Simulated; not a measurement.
FH3O2STi, SMILES [OH][Ti]([OH])([F])[SH], a comparison of dispersion corrections

Program: the Python package of the program (0.2.0).

`disp_fh3o2sti.py`
```python
# -*- coding: utf-8 -*-
'''Size of D3 and D4 in FH3O2STi.'''

import dft as az


def main():
    geometry_ang = [
        ('O', [-0.2254, 1.662, 0.0345]),
        ('Ti', [0.2353, -0.1831, -0.1744]),
        ('O', [2.0663, -0.4167, 0.4012]),
        ('F', [0.1526, -0.6879, -2.019]),
        ('S', [-1.2067, -1.5538, 1.1549]),
        ('H', [-1.2605, 1.7213, -0.0649]),
        ('H', [2.6427, 0.2273, -0.1283]),
        ('H', [-2.3121, -0.826, 0.7401]),
    ]
    fh3o2sti = az.Crystal.molecule()
    for symbol, xyz in geometry_ang:
        fh3o2sti = fh3o2sti.atom(symbol, xyz)

    base = fh3o2sti.calculation().basis(gaussian='def2-SVP')
    for name in ['pbe0', 'revpbe']:
        for correction in ('d3bj', 'd4'):
            report = base.functional(name, dispersion=correction).run(threads=1, pin='off').report
            print(f'{name:8s} {correction:5s} total {report["free_energy_ev"]:.5f} eV, of which dispersion {1000 * report["dispersion"]["energy"]["ev"]:.2f} meV')


if __name__ == '__main__':
    main()
```

```console
$ python disp_fh3o2sti.py
pbe0     d3bj  total -40787.24882 eV, of which dispersion -153.83 meV
pbe0     d4    total -40787.24403 eV, of which dispersion -149.04 meV
revpbe   d3bj  total -40797.79863 eV, of which dispersion -384.39 meV
revpbe   d4    total -40797.84854 eV, of which dispersion -434.30 meV
```

Total energies depend on the basis set; only differences at equal settings carry meaning. The geometry is a force-field or estimated start, not a minimum of this method, and the basis set is short of its limit. D4 holds the three-body term, and d3bj doesn't. It ran for 15 s on 1 thread of Intel(R) Xeon(R) Platinum 8375C CPU @ 2.90GHz (Ice Lake), with other jobs on the host, peak memory 0.31 GiB.
